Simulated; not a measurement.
# Monolayer of GaN, 2 atoms, biaxial strain -4.0 %

Aim: the perfect cell at several levels of theory (PBEsol, HSE06 and r²SCAN), as the reference that defects and stacks are counted from.

Method: density functional theory in the unnamed code, PAW datasets, plane waves.

## Step 1: Starting point

2 atoms (1 Ga, 1 N); a = 3.055 Å, b = 3.055 Å, c = 15.000 Å, α = 90.00°, β = 90.00°, γ = 120.00°.

The runs, in order: (2) PBEsol relaxation at a 9×9×1 mesh, on 1 × data-centre GPU with 2 threads; (3) HSE06 single point at a 6×6×1 mesh, on 1 × data-centre GPU with 2 threads; (4) r²SCAN single point at a 6×6×1 mesh, on 1 × data-centre GPU with 2 threads.

## Step 2: Relaxation of the positions (PBEsol)

File in.yaml:

```yaml
crystal:
  lattice:
    - [3.055248, 0.000000, 0.000000]
    - [-1.527624, 2.645923, 0.000000]
    - [0.000000, 0.000000, 15.000000]
  atoms:
    - { symbol: Ga, position: [0.333333, 0.666667, 0.500000] }
    - { symbol: N, position: [0.666667, 0.333333, 0.500000] }
kpoints:
  mp_grid: { grid: [9, 9, 1] }
hamiltonian:
  xc: pbesol
scf:
  occupations: { method: fermi_dirac, width: 0.01 }
relax:
  f_tol: 0.03
  max_steps: 80
  escape_saddle: false
  adjacent_minimum: "off"
output:
  forces: true
  eigenvalues: true
  populations: true
```

The log of the run:

```text
Pseudopotentials: kind: paw
Functional definition: PBEsol
  exchange = pbesol_x
  correlation = pbesol_c
Crystal: 2 atoms, lattice volume = 121.259 Å³
Basis set: ecut = 420 eV, 2379 PW (Γ), exchange–correlation on 48×48×216 points (8 copies of the dense FFT grid, shifted against one another)
Bands: 13, of which v1, the nominal top of the filled ones, is band 9 counted from 1 (8 counted from 0)
Symmetry: 12 space group operations
Space group: P-6m2 (ITA 187), of the structure as read, at distance tolerance 4.9e-5 Å
k-points: 12 of 81 (time reversal used)
Non-local potential: Ga, projectors of the file, l = 0: 2, l = 1: 2, l = 2: 3, l = 3: 1
Non-local potential: N, projectors of the file, l = 0: 2, l = 1: 2, l = 2: 1
PAW form: soft (Blöchl's): semilocal exchange-correlation on the pseudo side does not see the compensation charge
PAW frozen core: Ga, regenerated for the run's functional, and the local potential with it (the file was generated under x = pbe(κ = 0.804, μ = 0.2195149727645171), c = pbe(β = 0.06672455060314922))
PAW frozen core: N, regenerated for the run's functional, and the local potential with it (the file was generated under x = pbe(κ = 0.804, μ = 0.2195149727645171), c = pbe(β = 0.06672455060314922))
PAW one-centre angular grid: Ga, 590 points (default); XC on 64 Gauss nodes
PAW one-centre angular grid: N, 110 points (default); XC on 64 Gauss nodes
Initial density: superposition of atomic densities (neutral atoms: chi_scale 0, normalization atom), corrected by the library's trained network
Initial wavefunctions: pseudopotential atomic-orbital guess
Functional: x = pbesol(κ = 0.804, μ = 0.12345679012345678), c = pbesol(β = 0.046)
SCF iter   1: F=—  HF=-4121.756416 eV  |F-HF|=—  |Δ(HF+E_count)|=         —  Δρ=6.29e-3  dr2=4.44e-2  ethr=1.77e-3  ⟨swp⟩=5.9  Hψ=975  notcnv=0
preconditioner: auto → none  [insulator: Δε(μ)=2.697 eV  Ē_g=16.456 eV  σ=0.010 eV  W_gap=1.00  n_scr=8 (ndim 8)  ℏωp=14.3 eV  f_vac=0.737  D(μ)=0.00/eV (n_scr^D=0)  ε∞_Penn≈1.8]
SCF iter   2: F=—  HF=-4121.750268 eV  |F-HF|=—  |Δ(HF+E_count)|=   6.15e-3  Δρ=3.06e-3  dr2=1.23e-2  ethr=2.46e-4  ⟨swp⟩=2.8  Hψ=403  notcnv=0
SCF iter   3: F=—  HF=-4121.747362 eV  |F-HF|=—  |Δ(HF+E_count)|=   2.91e-3  Δρ=6.76e-4  dr2=4.25e-4  ethr=6.83e-5  ⟨swp⟩=2.2  Hψ=244  notcnv=0
SCF iter   4: F=—  HF=-4121.747917 eV  |F-HF|=—  |Δ(HF+E_count)|=   5.55e-4  Δρ=1.87e-4  dr2=2.56e-5  ethr=2.36e-6  ⟨swp⟩=3.2  Hψ=354  notcnv=0
SCF iter   5: F=—  HF=-4121.747995 eV  |F-HF|=—  |Δ(HF+E_count)|=   7.81e-5  Δρ=3.79e-5  dr2=1.44e-6  ethr=1.42e-7  ⟨swp⟩=2.0  Hψ=312  notcnv=0
SCF iter   6: F=—  HF=-4121.748002 eV  |F-HF|=—  |Δ(HF+E_count)|=   6.91e-6  Δρ=9.86e-6  dr2=1.59e-7  ethr=8.00e-9  ⟨swp⟩=2.9  Hψ=335  notcnv=0
iter 7 did not close the SCF: its close was put off until two iterations running show no level that it waits for move by more than its bar (scf_convergence_deferred on its scf_iter line)
SCF iter   7: F=-4121.748002 eV  HF=-4121.748002 eV  |F-HF|=7.05e-9  |Δ(HF+E_count)|=   1.33e-7  Δρ=2.23e-6  dr2=6.22e-9  ethr=5.56e-10  ⟨swp⟩=8.1  Hψ=826  notcnv=0
iter 8 did not close the SCF: its close was put off until two iterations running show no level that it waits for move by more than its bar (scf_convergence_deferred on its scf_iter line)
SCF iter   8: F=-4121.748002 eV  HF=-4121.748002 eV  |F-HF|=2.55e-11  |Δ(HF+E_count)|=   1.37e-8  Δρ=1.76e-7  dr2=4.44e-11  ethr=3.45e-11  ⟨swp⟩=2.8  Hψ=655  notcnv=0
SCF iter   9: F=-4121.748002 eV  HF=-4121.748002 eV  |F-HF|=9.09e-13  |Δ(HF+E_count)|=  6.82e-11  Δρ=9.36e-9  dr2=8.28e-14  ethr=1.00e-12  ⟨swp⟩=1.0  Hψ=373  notcnv=0
SCF 1 converged in 9 iterations: F = -4121.748002 eV  dr2 = 8.28e-14
relax step   1: F+E_penalty+E_count = -4121.74800191 eV  Δ(F+E_penalty+E_count) = +0.000e0 eV  max|allowed force component| = 1.480e-16 eV/Å  Δτ_max = 0.0000 Å  (9 SCF iters, accepted)
SCF converged after 9 iterations
Free energy (F): -4121.748002 eV
Harris-Foulkes:  -4121.748002 eV  (|F-HF|=9.09e-13)
Internal energy: -4121.748002 eV  (E = F + TS)
E sigma→0 (E₀):  -4121.748002 eV
Fermi energy:    -1.099658 eV
--- Per-component energies (eV) ---
  E_band       = -220.364725
  E_kinetic    = 249.608459
  E_local      = -9179.968010  (includes V_loc(G=0)·N_el)
  E_nonlocal   = 474.330853
  E_hartree    = 4400.996228
  E_xc         = -128.603746
  E_vxc        = -134.781015  (∫ρ·V_xc dr)
  E_paw        = -2073.058834  (= ΣΔE_a)
  E_vpaw       = -431.547456  (= ΣTr[D̂ρ^β])
  E_aug_tail   = -0.000012  (compensation charges beyond the density's cutoff)
  E_ewald      = 2134.055984
  E_core_change = 0.891077  (= ΣΔE_core)
  E_smearing   = -0.000000  (= −TS)
  E_closure    = 0.000000  (closes the sum)
  Σ components = -4121.748002   (vs F -4121.748002, Δ=0.00e0)
--- Forces (eV/Å), atoms counted from 1 ---
  atom   1  Ga     0.00000000    -0.00000000     0.00000000
  atom   2  N      0.00000000     0.00000000     0.00000000
  max |Σ_I F_I| component: 7.40e-17 eV/Å
--- Band table (eV; the first three rows and the last of 12) ---
  k-point 0: bands = ["-18.5612", "-15.9633", "-15.9633", "-15.4556", "-15.4556", "-14.8124", "-5.7294", "-2.5206", "-2.5206", "0.3144", "2.3469", "2.6654", "3.9664"]
  k-point 1: bands = ["-18.4365", "-15.9592", "-15.9114", "-15.4809", "-15.4590", "-14.7590", "-5.4984", "-3.5337", "-2.8282", "0.8946", "2.5393", "2.9870", "4.3332"]
  k-point 2: bands = ["-18.1304", "-15.9165", "-15.7753", "-15.5426", "-15.4675", "-14.5765", "-5.4692", "-4.8508", "-3.5385", "1.8721", "2.9827", "3.8244", "4.8950"]
  k-point 11: bands = ["-17.5242", "-15.7520", "-15.6288", "-15.5390", "-15.4867", "-13.0767", "-8.3688", "-7.4288", "-2.6323", "2.8567", "5.8991", "6.5712", "7.4331"]
--- Relaxed structure (1 steps of the walk, 1 accepted, 0 SCFs on fresh bases) ---
  F+E_penalty+E_count = -4121.74800191 eV   max|allowed force component| = 1.480e-16 eV/Å
  atoms:
    - { symbol: Ga, position: [0.3333333333333333, 0.6666666666666666, 0.5] }
    - { symbol: N, position: [0.6666666666666666, 0.3333333333333333, 0.5] }
--- Löwdin populations: 2 sites ---
  site symbol       q [e]
     0     Ga     12.1147
     1      N      5.8143
  spilling = 0.003948 (of n_electrons = 18.000000)
```

Wall time 3.6 s (1 × data-centre GPU with 2 threads, shared host); peak host memory 1.1 GiB.

## Step 3: HSE06 single point

Changes to in.yaml since step 2:

```diff
@@ -9,12 +9,7 @@
 kpoints:
-  mp_grid: { grid: [9, 9, 1] }
+  mp_grid: { grid: [6, 6, 1] }
 hamiltonian:
-  xc: pbesol
+  xc: hse06
 scf:
   occupations: { method: fermi_dirac, width: 0.01 }
-relax:
-  f_tol: 0.03
-  max_steps: 80
-  escape_saddle: false
-  adjacent_minimum: "off"
 output:
@@ -23 +18,2 @@
   populations: true
+  eigenstates: { kpoints: [[0, 0, 0]], e_range: [-4.0, 4.0], localisation: true }
```

The log of the run:

```text
[... 1 set-up line as earlier in the session ...]
Functional definition: HSE06
  parameter a = 0.25
  parameter omega = 0.11/bohr
  exchange = pbe_x - a*pbe_x_sr(omega) + a*exact_x_sr(omega)
  correlation = pbe_c
Crystal: 2 atoms, lattice volume = 121.259 Å³
Basis set: ecut = 420 eV, 2379 PW (Γ), exchange–correlation on 48×48×216 points (8 copies of the dense FFT grid, shifted against one another)
Bands: 13, of which v1, the nominal top of the filled ones, is band 9 counted from 1 (8 counted from 0)
[... 2 set-up lines as earlier in the session ...]
k-points: 7 of 36 (time reversal used)
[... 9 set-up lines as earlier in the session ...]
Functional: x = pbe(κ = 0.804, μ = 0.2195149727645171), c = pbe(β = 0.06672455060314922), warm-up for x = pbe(κ = 0.804, μ = 0.2195149727645171) + 0.25 (exact − pbe) at short range (hse, ω = 0.20786987370883472 Å⁻¹), c = pbe(β = 0.06672455060314922); HSE06 as pw.x's `hse` composes it (authors' and Libxc's form: `xc: wpbeh`)
SCF iter   1: F=—  HF=-4166.897742 eV  |F-HF|=—  |Δ(HF+E_count)|=         —  Δρ=2.50e-3  dr2=4.59e-3  ethr=1.77e-3  ⟨swp⟩=12.0  Hψ=518  notcnv=0
preconditioner: auto → none  [insulator: Δε(μ)=2.746 eV  Ē_g=16.459 eV  σ=0.010 eV  W_gap=1.00  n_scr=8 (ndim 8)  ℏωp=14.3 eV  f_vac=0.737  D(μ)=0.00/eV (n_scr^D=0)]
SCF iter   2: F=—  HF=-4166.899338 eV  |F-HF|=—  |Δ(HF+E_count)|=   1.60e-3  Δρ=1.07e-3  dr2=9.75e-4  ethr=2.55e-5  ⟨swp⟩=5.9  Hψ=288  notcnv=0  defer=7
SCF iter   3: F=-4166.899988 eV  HF=-4166.899985 eV  |F-HF|=2.81e-6  |Δ(HF+E_count)|=   6.47e-4  Δρ=5.68e-4  dr2=2.56e-4  ethr=5.42e-6  ⟨swp⟩=5.7  Hψ=280  notcnv=0  defer=4
SCF 1 stopped early in 3 iterations: F = -4166.899988 eV  dr2 = 2.56e-4
Initial density: handed on by an earlier stage of this run
Initial wavefunctions: those handed on with the density
Functional: x = pbe(κ = 0.804, μ = 0.2195149727645171) + 0.25 (exact − pbe) at short range (hse, ω = 0.20786987370883472 Å⁻¹), c = pbe(β = 0.06672455060314922); HSE06 as pw.x's `hse` composes it (authors' and Libxc's form: `xc: wpbeh`)
Exchange kernel: α = 0.2500, screened, ω = 0.2079 Å⁻¹, Wigner–Seitz truncation, v(0) = 1036.8872 eV·Å³, q-mesh 6×6×1, nearest image of the exchange supercell L = 15.00 Å, pair-density grid 15×15×72, without the augmentation charges, whose exchange is taken in its separable form by FFT convolution over the k-point mesh (sized by the pseudopotential files, 18×18×108 at the most), smooth part of the [...]
Frozen-core exchange: fock
SCF iter   1: F=—  HF=-4167.392944 eV  |F-HF|=—  |Δ(HF+E_count)|=         —  Δρ=7.86e-3  dr2=3.62e-2  ethr=1.42e-5  ⟨swp⟩=10.4  Hψ=473  notcnv=0
preconditioner: auto → none  [insulator: Δε(μ)=4.063 eV  Ē_g=19.310 eV  σ=0.010 eV  W_gap=1.00  n_scr=8 (ndim 8)  ℏωp=14.3 eV  f_vac=0.737  D(μ)=0.00/eV (n_scr^D=0)]
SCF iter   2: F=—  HF=-4167.375636 eV  |F-HF|=—  |Δ(HF+E_count)|=   1.73e-2  Δρ=1.72e-3  dr2=2.40e-3  ethr=1.42e-5  ⟨swp⟩=5.7  Hψ=379  notcnv=0
SCF iter   3: F=—  HF=-4167.383134 eV  |F-HF|=—  |Δ(HF+E_count)|=   7.50e-3  Δρ=1.81e-3  dr2=1.80e-3  ethr=8.69e-6  ⟨swp⟩=4.4  Hψ=336  notcnv=0
SCF iter   4: F=—  HF=-4167.382844 eV  |F-HF|=—  |Δ(HF+E_count)|=   2.90e-4  Δρ=7.03e-4  dr2=2.94e-4  ethr=8.69e-6  ⟨swp⟩=4.4  Hψ=224  notcnv=0
SCF iter   5: F=—  HF=-4167.382865 eV  |F-HF|=—  |Δ(HF+E_count)|=   2.15e-5  Δρ=2.19e-4  dr2=8.25e-5  ethr=1.17e-6  ⟨swp⟩=5.1  Hψ=280  notcnv=0  defer=2
SCF iter   6: F=—  HF=-4167.383038 eV  |F-HF|=—  |Δ(HF+E_count)|=   1.73e-4  Δρ=1.42e-4  dr2=1.75e-5  ethr=3.53e-7  ⟨swp⟩=5.9  Hψ=326  notcnv=0  defer=3
iter 7 solved again at ethr=1.75e-9 eV; its pass at ethr=9.11e-8 eV (dr2=3.14e-7 eV) is discarded
SCF iter   7: F=-4167.383030 eV  HF=-4167.383030 eV  |F-HF|=3.39e-9  |Δ(HF+E_count)|=   8.43e-6  Δρ=1.75e-5  dr2=1.35e-6  ethr=1.75e-9  ⟨swp⟩=3.7  Hψ=435  notcnv=0  defer=5
SCF 2 stopped early in 7 iterations: F = -4167.383030 eV  dr2 = 1.35e-6
hybrid outer 1: dexx = +8.803e-3 eV, tail = 3.14e-5 eV
SCF iter   1: F=—  HF=-4167.382759 eV  |F-HF|=—  |Δ(HF+E_count)|=         —  Δρ=4.57e-5  dr2=2.30e-6  ethr=8.73e-7  ⟨swp⟩=7.7  Hψ=264  notcnv=0
preconditioner: auto → none  [insulator: Δε(μ)=3.958 eV  Ē_g=18.965 eV  σ=0.010 eV  W_gap=1.00  n_scr=8 (ndim 8)  ℏωp=14.3 eV  f_vac=0.739  D(μ)=0.00/eV (n_scr^D=0)]
SCF iter   2: F=—  HF=-4167.382758 eV  |F-HF|=—  |Δ(HF+E_count)|=   2.41e-7  Δρ=1.08e-5  dr2=1.15e-7  ethr=1.19e-8  ⟨swp⟩=3.9  Hψ=210  notcnv=0
SCF iter   3: F=-4167.382758 eV  HF=-4167.382758 eV  |F-HF|=9.82e-9  |Δ(HF+E_count)|=   1.29e-8  Δρ=3.05e-6  dr2=5.09e-8  ethr=3.68e-10  ⟨swp⟩=5.4  Hψ=307  notcnv=0  defer=2
SCF 3 converged in 3 iterations: F = -4167.382758 eV  dr2 = 5.09e-8
  Residual-converged pass: ⟨swp⟩=2.9  Hψ=163  notcnv=0  max |occ|·‖R‖ = 6.7e-6 eV (tolerance 6.7e-6 eV)  dr2=5.11e-8  dr2_onsite=1.32e-8  max |Δocc| = 0.0e0
[... from here the SCF cycle lines were not kept, up to the last twenty ...]
hybrid outer 2: dexx = +3.764e-7 eV, tail = 1.40e-7 eV, Δε = 6.13e-3 eV (about 5.04e-4 eV left of the loop's levels)
NSCF: frozen V_eff on 1 k-points
hybrid SCF converged: 2 outer / 10 inner (+3 warm-up), last move |dexx| = 3.76e-7 eV, tail = 1.40e-7 eV
Stability not checked: this state was not tested for a lower state beside it, because the functional holds exact exchange (a hybrid, or Hartree-Fock), whose exchange loop this test does not read (fock_operator; see scf.lower_state_search)
Free energy (F): -4167.382759 eV
Harris-Foulkes:  -4167.382759 eV  (|F-HF|=9.82e-9)
Internal energy: -4167.382759 eV  (E = F + TS)
E sigma→0 (E₀):  -4167.382759 eV
Fermi energy:    -1.184760 eV
--- Per-component energies (eV) ---
  E_band       = -255.997524
  E_kinetic    = 249.837054
  E_local      = -9186.487689  (includes V_loc(G=0)·N_el)
  E_nonlocal   = 473.593968
  E_hartree    = 4410.919777
  E_xc         = -104.433491
  E_vxc        = -108.019336  (∫ρ·V_xc dr)
  E_exx        = -62.211022  (= α·E_x^exact, valence–valence)
  E_paw        = -2082.747429  (= ΣΔE_a)
  E_vpaw       = -382.337705  (= ΣTr[D̂ρ^β])
  E_aug_tail   = -0.000010  (compensation charges beyond the density's cutoff)
  E_ewald      = 2134.055984
  E_core_change = 0.090099  (= ΣΔE_core)
  E_smearing   = -0.000000  (= −TS)
  E_closure    = -0.000000  (closes the sum)
  Σ components = -4167.382759   (vs F -4167.382759, Δ=-9.09e-13)
--- Forces (eV/Å), atoms counted from 1 ---
  atom   1  Ga     0.00000000    -0.00000000     0.00000000
  atom   2  N      0.00000000     0.00000000     0.00000000
  max |Σ_I F_I| component: 0.00e0 eV/Å
--- Band table (eV; the first three rows and the last of 7) ---
  k-point 0: bands = ["-20.8332", "-18.6238", "-18.6238", "-18.1924", "-18.1924", "-17.2776", "-6.5352", "-3.1682", "-3.1682", "0.7918", "2.4497", "2.7581", "4.2308"]
  k-point 1: bands = ["-20.5922", "-18.6042", "-18.5189", "-18.2407", "-18.1989", "-17.1073", "-5.9917", "-5.1805", "-3.8313", "1.7538", "2.9213", "3.4517", "5.0211"]
  k-point 2: bands = ["-20.2033", "-18.4697", "-18.3324", "-18.2973", "-18.2120", "-16.4830", "-8.3809", "-4.9839", "-4.6402", "3.4464", "3.5989", "5.1435", "5.7300"]
  k-point 6: bands = ["-19.9632", "-18.4333", "-18.3513", "-18.2681", "-18.1860", "-15.3269", "-9.2566", "-8.3025", "-3.2792", "3.6249", "6.8768", "7.0832", "8.1219"]
--- Löwdin populations: 2 sites ---
  site symbol       q [e]
     0     Ga     12.0390
     1      N      5.8883
  spilling = 0.004038 (of n_electrons = 18.000000)
```

Run time: 9.6 s. Hardware: 1 × data-centre GPU with 2 threads, shared host; peak host memory 1.5 GiB.

At a 6×6×1 mesh the filled levels end at -3.168 eV and the empty ones begin at 0.792 eV, a spacing of 3.96 eV.

Planar mean of the electrostatic potential energy along c, from the vacuum level:

(z (Å), v (eV)): (0.00, 0.00), (0.28, 0.00), (0.56, 0.00), (0.69, 0.00), (0.97, 0.00), (1.25, 0.00), (1.53, 0.00), (1.81, 0.00), (2.08, 0.00), (2.22, 0.00), (2.50, 0.00), (2.78, 0.00), (3.06, 0.00), (3.33, 0.00), (3.47, 0.00), (3.75, 0.00), (4.03, 0.00), (4.31, 0.00), (4.58, -0.01), (4.72, -0.01), (5.00, -0.03), (5.28, -0.07), (5.56, -0.16), (5.83, -0.37), (6.11, -0.86), (6.25, -1.31), (6.53, -3.07), (6.81, -7.19), (7.08, -13.65), (7.36, -18.75), (7.50, -19.49), (7.78, -16.66), (8.06, -10.29), (8.33, -4.78), (8.61, -1.98), (8.75, -1.31), (9.03, -0.57), (9.31, -0.25), (9.58, -0.11), (9.86, -0.05), (10.14, -0.02), (10.28, -0.01), (10.56, -0.01), (10.83, 0.00), (11.11, 0.00), (11.39, 0.00), (11.53, 0.00), (11.81, 0.00), (12.08, 0.00), (12.36, 0.00), (12.64, 0.00), (12.78, 0.00), (13.06, 0.00), (13.33, 0.00), (13.61, 0.00), (13.89, 0.00), (14.17, 0.00), (14.31, 0.00), (14.58, 0.00), (14.86, 0.00)

The top filled level lies 5.83 eV and the lowest empty level 1.87 eV below the vacuum level.

## Step 4: r²SCAN on the same atoms

Changes to in.yaml since step 3:

```diff
@@ -11,3 +11,3 @@
 hamiltonian:
-  xc: hse06
+  xc: r2scan
 scf:
```

The log of the run:

```text
[... 1 set-up line as earlier in the session ...]
Functional definition: r2SCAN
  parameter k0 = 0.174
  parameter k1 = 0.065
  parameter a1 = 4.9479
  exchange = r2scan_x(k0 = k0, k1 = k1, a1 = a1)
  correlation = r2scan_c
Crystal: 2 atoms, lattice volume = 121.259 Å³
Basis set: ecut = 500 eV, 3115 PW (Γ), exchange–correlation on 96×96×480 points (64 copies of the dense FFT grid, shifted against one another)
Bands: 13, of which v1, the nominal top of the filled ones, is band 9 counted from 1 (8 counted from 0)
[... 2 set-up lines as earlier in the session ...]
k-points: 7 of 36 (time reversal used)
[... 3 set-up lines as earlier in the session ...]
PAW frozen core: Ga, regenerated for the run's functional (the file was generated under x = pbe(κ = 0.804, μ = 0.2195149727645171), c = pbe(β = 0.06672455060314922))
PAW frozen core: N, regenerated for the run's functional (the file was generated under x = pbe(κ = 0.804, μ = 0.2195149727645171), c = pbe(β = 0.06672455060314922))
PAW one-centre angular grid: Ga, 590 points (default); XC on 160 Gauss nodes
PAW one-centre angular grid: N, 302 points (default); XC on 160 Gauss nodes
[... 2 set-up lines as earlier in the session ...]
Functional: x = r2scan, c = r2scan; τ floored in thin density (d = 2e-4 eV/Å³)
SCF iter   1: F=—  HF=-4175.232721 eV  |F-HF|=—  |Δ(HF+E_count)|=         —  Δρ=6.01e-3  dr2=1.80e-2  dr2_τ=1.36e-1  ethr=1.77e-3  ⟨swp⟩=6.3  Hψ=571  notcnv=0
preconditioner: auto → none  [insulator: Δε(μ)=3.188 eV  Ē_g=17.421 eV  σ=0.010 eV  W_gap=1.00  n_scr=8 (ndim 8)  ℏωp=14.3 eV  f_vac=0.734  D(μ)=0.00/eV (n_scr^D=0)  ε∞_Penn≈1.7]
SCF iter   2: F=—  HF=-4175.258086 eV  |F-HF|=—  |Δ(HF+E_count)|=   2.54e-2  Δρ=2.15e-3  dr2=2.72e-3  dr2_τ=1.69e-4  ethr=9.98e-5  ⟨swp⟩=3.3  Hψ=268  notcnv=0
SCF iter   3: F=—  HF=-4175.258701 eV  |F-HF|=—  |Δ(HF+E_count)|=   6.16e-4  Δρ=1.52e-3  dr2=8.37e-4  dr2_τ=4.78e-5  ethr=1.51e-5  ⟨swp⟩=3.3  Hψ=207  notcnv=0
SCF iter   4: F=—  HF=-4175.259342 eV  |F-HF|=—  |Δ(HF+E_count)|=   6.41e-4  Δρ=7.16e-4  dr2=4.53e-4  dr2_τ=4.72e-5  ethr=4.65e-6  ⟨swp⟩=3.4  Hψ=200  notcnv=0
SCF iter   5: F=—  HF=-4175.259480 eV  |F-HF|=—  |Δ(HF+E_count)|=   1.38e-4  Δρ=9.01e-5  dr2=4.25e-6  dr2_τ=4.37e-7  ethr=2.52e-6  ⟨swp⟩=3.1  Hψ=166  notcnv=0
SCF iter   6: F=—  HF=-4175.259520 eV  |F-HF|=—  |Δ(HF+E_count)|=   3.98e-5  Δρ=2.63e-5  dr2=3.44e-7  dr2_τ=1.53e-8  ethr=2.36e-8  ⟨swp⟩=2.4  Hψ=184  notcnv=0
SCF iter   7: F=-4175.259521 eV  HF=-4175.259521 eV  |F-HF|=8.85e-9  |Δ(HF+E_count)|=   1.24e-6  Δρ=2.86e-6  dr2=3.44e-9  dr2_τ=5.88e-10  ethr=5.56e-10  ⟨swp⟩=8.7  Hψ=501  notcnv=0
SCF 1 converged in 7 iterations: F = -4175.259521 eV  dr2 = 3.44e-9
NSCF: frozen V_eff on 1 k-points
SCF converged after 7 iterations
Free energy (F): -4175.259521 eV
Harris-Foulkes:  -4175.259521 eV  (|F-HF|=8.85e-9)
Internal energy: -4175.259521 eV  (E = F + TS)
E sigma→0 (E₀):  -4175.259521 eV
Fermi energy:    -1.016311 eV
--- Per-component energies (eV) ---
  E_band       = -227.513005
  E_kinetic    = 249.891623
  E_local      = -9184.298775  (includes V_loc(G=0)·N_el)
  E_nonlocal   = 474.970710
  E_hartree    = 4407.540982
  E_xc         = -122.654532
  E_vxc        = -145.348424  (∫ρ·V_xc dr)
  E_paw        = -2134.082852  (= ΣΔE_a)
  E_vpaw       = -446.179210  (= ΣTr[D̂ρ^β])
  E_aug_tail   = -0.000025  (compensation charges beyond the density's cutoff)
  E_vtau       = 8.371533  (kinetic-family band-sum trace: ∫τ·v_τ [+ j·A + Jᵃ·Aᵃ] dr)
  E_ewald      = 2134.055984
  E_core_change = -0.682634  (= ΣΔE_core)
  E_smearing   = -0.000000  (= −TS)
  E_closure    = -0.000000  (closes the sum)
  Σ components = -4175.259521   (vs F -4175.259521, Δ=0.00e0)
--- Forces (eV/Å), atoms counted from 1 ---
  atom   1  Ga     0.00000000    -0.00000000     0.00000000
  atom   2  N      0.00000000     0.00000000     0.00000000
  max |Σ_I F_I| component: 7.40e-17 eV/Å
--- Band table (eV; the first three rows and the last of 7) ---
  k-point 0: bands = ["-19.4463", "-16.4105", "-16.4105", "-15.8951", "-15.8951", "-15.3160", "-5.9209", "-2.5981", "-2.5981", "0.5586", "2.5858", "2.8243", "4.2298"]
  k-point 1: bands = ["-19.1785", "-16.3900", "-16.2934", "-15.9507", "-15.9025", "-15.1942", "-5.3983", "-4.5618", "-3.2474", "1.6132", "3.0147", "3.5010", "4.9737"]
  k-point 2: bands = ["-18.6816", "-16.2474", "-16.0550", "-16.0434", "-15.9172", "-14.7320", "-7.6054", "-4.3795", "-4.0995", "3.2514", "3.4143", "5.1747", "5.8151"]
  k-point 6: bands = ["-18.3581", "-16.2003", "-16.0781", "-15.9786", "-15.9035", "-13.6866", "-8.4872", "-7.5759", "-2.7795", "3.2818", "6.4221", "6.9905", "7.9625"]
--- Löwdin populations: 2 sites ---
  site symbol       q [e]
     0     Ga     12.0512
     1      N      5.8758
  spilling = 0.004054 (of n_electrons = 18.000000)
```

Wall time 3.6 s (1 × data-centre GPU with 2 threads, shared host); peak host memory 1.3 GiB.

At a 6×6×1 mesh the filled levels end at -2.598 eV and the empty ones begin at 0.559 eV, a spacing of 3.16 eV.

The top filled level lies 5.28 eV and the lowest empty level 2.12 eV below the vacuum level.

## Step 5: Results

```
 level         time  top filled to lowest empty (eV)  top filled below vacuum (eV)  energy (eV/atom)
 HSE06  9.6 s (GPU)                             3.96                          5.83        -2083.6914
r²SCAN  3.6 s (GPU)                             3.16                          5.28        -2087.6298
```

At the same k points, r²SCAN gives a spacing 0.80 eV smaller than the 3.96 eV of HSE06. The HSE06 single point took about 2.7 times as long as the r²SCAN one on the same kind of device.
